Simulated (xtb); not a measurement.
**BSiNH5Cl (SMILES BN[SiH2]Cl) at GFN0-xTB**

Aim: the vertical singlet–triplet gap of BSiNH5Cl at GFN0-xTB, from 2 runs. 

The calculation is run with xtb 6.7.1.

16 further runs of the same task are left out: 16 set aside as unsound or not needed.

## (1) The system as given

BSiNH5Cl: 9 atoms, total charge 0, spin state singlet. As SMILES, `BN[SiH2]Cl`. The shape is that of a PBE0-D4/def2-TZVP optimisation. This is one conformer, not always the lowest.

Bond lengths: B1–N2 1.403 Å, N2–Si3 1.730 Å, Si3–Cl4 2.055 Å, B1–H5 1.197 Å, B1–H6 1.196 Å, N2–H7 1.011 Å, Si3–H8 1.480 Å, Si3–H9 1.475 Å. Some angles: B1–N2–Si3 125.7°, N2–Si3–Cl4 111.1°, B1–N2–H7 117.2°, Si3–N2–H7 117.1°, N2–B1–H5 118.7°, N2–B1–H6 119.6°, N2–Si3–H8 110.0°, N2–Si3–H9 108.1°, Cl4–Si3–H8 106.1°, Cl4–Si3–H9 108.6°.

## (2) Energy and forces at GFN0-xTB

The input, input.xyz:

```xyz
9

B     -0.106000     1.571500     0.033600
N     -0.041100     0.289600     0.599200
Si    -0.027500    -1.200400    -0.279200
Cl     1.841100    -2.056000    -0.253400
H     -0.168500     1.672300    -1.157500
H     -0.103900     2.533000     0.745600
H      0.022500     0.231000     1.606700
H     -0.934100    -2.175700     0.366100
H     -0.393800    -0.911700    -1.678200
```

Started as:

```bash
$ xtb input.xyz --gfn0 --json --grad | tee input.out
```

The log of the run:

```text
* xtb version 6.7.1
[...]
[WARNING] Please study the warnings concerning your input carefully
-1- prog_main_parseArguments: The use of '--gfn0' is discouraged, please use '--gfn 0' next time
########################################################################
[...]
          :  # basis functions                  38          :
[...]
          :  # electrons                        24          :
[...]
 Zeroth order Hamiltonian       ...        0 min,  0.000 sec ( 11.608%)
[...]
         ::                     SUMMARY                     ::
         :::::::::::::::::::::::::::::::::::::::::::::::::::::
         :: total energy             -13.257906042924 Eh    ::
         :: gradient norm              0.035117731776 Eh/a0 ::
         :: HOMO-LUMO gap              5.773408335422 eV    ::
         ::.................................................::
         :: H0 energy                -13.239899433089 Eh    ::
         :: repulsion energy           0.111911588933 Eh    ::
         :: electrostat energy        -0.118897384269 Eh    ::
         :: -> Gsolv                   0.000000000000 Eh    ::
         ::    -> Gsasa                0.000000000000 Eh    ::
         ::    -> Gshift               0.000000000000 Eh    ::
         :: dispersion energy         -0.002179643828 Eh    ::
         :: short-range corr.         -0.008841170672 Eh    ::
         :: add. restraining           0.000000000000 Eh    ::
         :: total charge               0.000000000000 e     ::
         :::::::::::::::::::::::::::::::::::::::::::::::::::::
[...]
        12        2.0000           -0.4504994             -12.2587 (HOMO)
        13                         -0.2383305              -6.4853 (LUMO)
[...]
     #   Z          covCN         q      C6AA      α(0)
     1   5 B        2.743     0.040    35.501     9.723
     2   7 N        2.520    -0.928    47.228    10.286
     3  14 Si       3.498     0.668   134.523    21.663
     4  17 Cl       0.803    -0.275   105.769    15.720
     5   1 H        0.928     0.114     1.666     2.018
     6   1 H        0.928     0.109     1.703     2.040
     7   1 H        0.861     0.386     0.506     1.115
     8   1 H        0.913    -0.059     4.319     3.251
     9   1 H        0.915    -0.055     4.213     3.211
[...]
     #   Z sym  total        # sym  WBO       # sym  WBO       # sym  WBO
 ---------------------------------------------------------------------------
     1   5 B    2.980 --     2 N    1.145     6 H    0.894     5 H    0.885
     2   7 N    3.080 --     1 B    1.145     3 Si   0.956     7 H    0.950
     3  14 Si   3.870 --     4 Cl   1.052     2 N    0.956     9 H    0.891
                             8 H    0.888
     4  17 Cl   1.104 --     3 Si   1.052
     5   1 H    0.895 --     1 B    0.885
     6   1 H    0.896 --     1 B    0.894
     7   1 H    0.972 --     2 N    0.950
     8   1 H    0.917 --     3 Si   0.888
     9   1 H    0.916 --     3 Si   0.891
 ---------------------------------------------------------------------------
[...]
          | TOTAL ENERGY              -13.257906042924 Eh   |
          | GRADIENT NORM               0.035117731776 Eh/α |
          | HOMO-LUMO GAP               5.773408335422 eV   |
           -------------------------------------------------
[...]
```

Standard error:

```text
normal termination of xtb
```

Wall time 0.03 s (1 thread of Intel Xeon Platinum 8488C (Sapphire Rapids), shared host).

## (3) The triplet

The input, coord:

```
$coord angs
    -0.1060000     1.5715000     0.0336000  B
    -0.0411000     0.2896000     0.5992000  N
    -0.0275000    -1.2004000    -0.2792000  Si
     1.8411000    -2.0560000    -0.2534000  Cl
    -0.1685000     1.6723000    -1.1575000  H
    -0.1039000     2.5330000     0.7456000  H
     0.0225000     0.2310000     1.6067000  H
    -0.9341000    -2.1757000     0.3661000  H
    -0.3938000    -0.9117000    -1.6782000  H
$end
```

Started as:

```bash
$ xtb coord --gfn 0 -c 0 -u 2 --grad > run.log
```

The log of the run, cut to the lines that bear on the results:

```text
* xtb version 6.7.1
[...]
          :  # basis functions                  38          :
[...]
          :  # electrons                        24          :
[...]
 Zeroth order Hamiltonian       ...        0 min,  0.000 sec ( 10.544%)
[...]
         ::                     SUMMARY                     ::
         :::::::::::::::::::::::::::::::::::::::::::::::::::::
         :: total energy             -13.046053840297 Eh    ::
         :: gradient norm              0.077885753777 Eh/a0 ::
         :: HOMO-LUMO gap              0.535209295713 eV    ::
         ::.................................................::
         :: H0 energy                -13.028047230463 Eh    ::
         :: repulsion energy           0.111911588933 Eh    ::
         :: electrostat energy        -0.118897384269 Eh    ::
         :: -> Gsolv                   0.000000000000 Eh    ::
         ::    -> Gsasa                0.000000000000 Eh    ::
         ::    -> Gshift               0.000000000000 Eh    ::
         :: dispersion energy         -0.002179643828 Eh    ::
         :: short-range corr.         -0.008841170672 Eh    ::
         :: add. restraining           0.000000000000 Eh    ::
         :: total charge               0.000000000000 e     ::
         :::::::::::::::::::::::::::::::::::::::::::::::::::::
[...]
        13        1.0000           -0.2383305              -6.4853 (HOMO)
        14        0.0000           -0.2186620              -5.9501 (LUMO)
[...]
          | TOTAL ENERGY              -13.046053840297 Eh   |
          | GRADIENT NORM               0.077885753777 Eh/α |
          | HOMO-LUMO GAP               0.535209295713 eV   |
           -------------------------------------------------
[...]
```

Standard error:

```text
normal termination of xtb
```

Run time: 0.03 s. Hardware: 1 thread of Intel Xeon Platinum 8488C (Sapphire Rapids), shared host.

## (4) Results

Level: GFN0-xTB.

```
                                        quantity         value
                           singlet: total energy  -13.25791 Eh
                          singlet: dipole moment        1.38 D
                            singlet: HOMO energy     -12.26 eV
                            singlet: LUMO energy      -6.49 eV
                          singlet: HOMO–LUMO gap       5.77 eV
                      singlet: dispersion energy  -5.72 kJ/mol
               singlet: largest force on an atom    1.312 eV/Å
         singlet: mean polarisability (D4 model)    69.0 bohr³
                           triplet: total energy  -13.04605 Eh
                          triplet: dipole moment        7.84 D
            triplet: HOMO energy (partly filled)      -6.49 eV
                            triplet: LUMO energy      -5.95 eV
                      triplet: dispersion energy  -5.72 kJ/mol
               triplet: largest force on an atom    2.417 eV/Å
         triplet: mean polarisability (D4 model)    69.0 bohr³
vertical energy of the triplet above the singlet      5.765 eV
```

**Reading.** The method runs without spin polarisation, so open shells lack the exchange term that lowers high spin: such gaps come out too high and can have the wrong sign. The largest force (singlet) is 1.31 eV/Å: the shape isn't a stationary point for this species at this level. At this shape the triplet lies 5.76 eV (556 kJ/mol) above the singlet.
